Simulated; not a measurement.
# YbS (rocksalt): exact exchange against the cheap answer

Aim: see how the gap and pressure of YbS (rocksalt) move with the amount and range of exact exchange, and what each run costs.

Method: DFT at several levels, plane waves, PAW.

**1. The starting structure**

Symmetry: Fm-3m, No. 225, cubic system. Conventional cell: a = 5.677 Å, b = 5.677 Å, c = 5.677 Å, α = 90.00°, β = 90.00°, γ = 90.00°. Yb (site symmetry m-3m) is surrounded by 6 S at 2.84 Å. S (site symmetry m-3m) is surrounded by 6 Yb at 2.84 Å.

Coordinates:

```cif
data_structure
_symmetry_space_group_name_H-M 'P 1'
_symmetry_Int_Tables_number 1
_cell_length_a 4.0142
_cell_length_b 4.0142
_cell_length_c 4.0142
_cell_angle_alpha 60.000
_cell_angle_beta 60.000
_cell_angle_gamma 60.000
_cell_volume 45.74
loop_
_atom_site_label
_atom_site_type_symbol
_atom_site_fract_x
_atom_site_fract_y
_atom_site_fract_z
_atom_site_occupancy
Yb1 Yb 0.50000 0.50000 0.50000 1
S1 S 0.00000 0.00000 0.00000 1
```

An earlier run on this cell at PBE gave -2.80 GPa at 22.870 Å³/atom (8×8×8 mesh), a metal on this mesh.

The cell stays fixed from here on.

Levels to run, all on a 6×6×6 mesh: PBE; r²SCANh; HSE06 form (screening 0.1 Å⁻¹); PBE0 form (fraction 0.05). Hardware: 4 threads of Arm Neoverse N1, shared host.

**2. PBE**

Contents of input.yaml:

```yaml
crystal:
  lattice:
    - [0.0, 2.838498843, 2.838498843]
    - [2.838498843, 0.0, 2.838498843]
    - [2.838498843, 2.838498843, 0.0]
  atoms:
    - { symbol: Yb, position: [0.5, 0.5, 0.5] }
    - { symbol: S, position: [0.0, 0.0, 0.0] }
basis:
  ecutwfc: 420
  ecutrho_ratio: 4
kpoints:
  mp_grid: { grid: [6, 6, 6] }
hamiltonian:
  xc: pbe
scf:
  occupations: { method: gaussian, width: 0.05 }
output:
  forces: true
  stress: true
  eigenvalues: true
  populations: true
  hubbard: { sites: [{ species: Yb, l: f }] }
  write_density: true
  write_potential: true
  elf: true
  volumetric_format: npy
```

Started as:

```console
$ dft run input.yaml --threads 4 --pin off --max-ram 6144MiB --backend cpu --events-out ev --progress --plain --runs-dir out
```

Standard output (excerpt; [...] marks lines left out):

```text
Warning: RAYON_NUM_THREADS=4 ignored (pool sized by the plan → 4); use --threads N
Yb: projections on atomic orbitals take those of the free atom [Kr 4d10] 4f14 5s2 5p6 5d0 6s2, of charge +0.00 (hamiltonian.pseudopotentials.projection_atoms); the dataset's partial waves leave at most 1.5e-4 of an orbital's norm unspanned inside its sphere
[...]
Pseudopotentials: kind: paw
Pseudopotential: Yb, paw, valence charge 24, recommended cutoff 420 eV (normal), Yb.paw
Pseudopotential: S, paw, valence charge 6, recommended cutoff 420 eV (normal), S.paw
Functional definition: PBE
[...]
Crystal: 2 atoms, lattice volume = 45.740 Å³
[...]
  P = ⅓ Tr σ = -2.7474 GPa (-27.474 kbar)
--- Band table (eV; the first three rows and the last of 16) ---
  k-point 0: bands = ["-39.4396", "-11.7961", "-11.7961", "-11.7961", "-2.0713", "9.2255", "9.2255", "9.2255", "11.7339", "11.8438", "11.8438", "11.8438", "12.0799", "12.0799", "12.0799", "13.0707", "13.7205", "13.7205", "13.7205"]
[...]
--- Löwdin populations: 2 sites ---
  site symbol       q [e]
     0     Yb     23.8419
     1      S      6.1152
  spilling = 0.001430 (of n_electrons = 30.000000)
--- Occupation matrices: 1 shell (Löwdin-built; ε = 2.00e-2, provisional) ---
  Yb0 f_4F: site group Oh (m-3m)
  Yb0 f_4F -      Tr n = 6.9087  λ = 0.982 0.982 0.982 0.985 0.992 0.992 0.992  [7× z3 0.14 (T1u 0.43) T1u(0.43)]
  Tr n, λ and their labels are of the run-group-symmetrised matrices; stabiliser: 96 of 96 elements of G0×{1,Θ} (closed), max defect 5.6e-15 at τ = 4.2e-3
```

Wall time 0.95 s (4 threads of Arm Neoverse N1, shared host); peak memory 0.32 GiB.

Result: volume 22.870 Å³/atom, pressure -2.75 GPa, a metal on this mesh.

Axes a, b and c in the maps are those of this run's conventional cell (a, b, c = 5.677, 5.677, 5.677 Å).

Density in a lattice plane of the grid's cell (edges 5.68 and 5.68 Å, at 0.000 of the third edge), which holds Yb and S.

Ten even steps from '0' (-0.04 e/Å³) to '9' (37.38 e/Å³):
```
000000000025752000000000
000000000001210000000000
000000000000000000000000
000000000000000000000000
000000000000000000000000
000000000000000000000000
000000000000000000000000
210000000000000000000001
752000000000000000000025
983100000000000000000138
752000000000000000000025
210000000000000000000001
000000000000000000000000
000000000000000000000000
000000000000000000000000
000000000000000000000000
000000000000000000000000
000000000001210000000000
000000000025752000000000
000000000138983100000000
```
Columns run along the first of these edges and rows up along the second, over one cell in 24 and 20 even steps from the bottom left corner. Atoms in the plane (fractional): Yb at (0.00, 0.50), Yb at (0.50, 0.00), S at (0.00, 0.00), S at (0.50, 0.50).

ELF in the same plane.

Ten even steps from '0' (0.02) to '9' (0.85):
```
148997214799899741279984
899996202589998520269999
999985100245654200158999
887752100001110000125778
222211011222222211011222
110000125778887752100001
654200158999999985100245
998520269999899996202589
899741279984148997214799
789841279960006997214898
899741279984148997214799
998520269999899996202589
654200158999999985100245
110000125778887752100001
222211011222222211011222
887752100001110000125778
999985100245654200158999
899996202589998520269999
148997214799899741279984
006997214898789841279960
```
Columns run along the first of these edges and rows up along the second, over one cell in 24 and 20 even steps from the bottom left corner. Atoms in the plane (fractional): Yb at (0.00, 0.50), Yb at (0.50, 0.00), S at (0.00, 0.00), S at (0.50, 0.50).

Both are smooth fields of the valence electrons: close to the nuclei they are not physical.

Maxima of ELF outside the ion cores: 0.86 in the shell around S, 0.9 Å from S.

(Continued in part 2 of 4.)
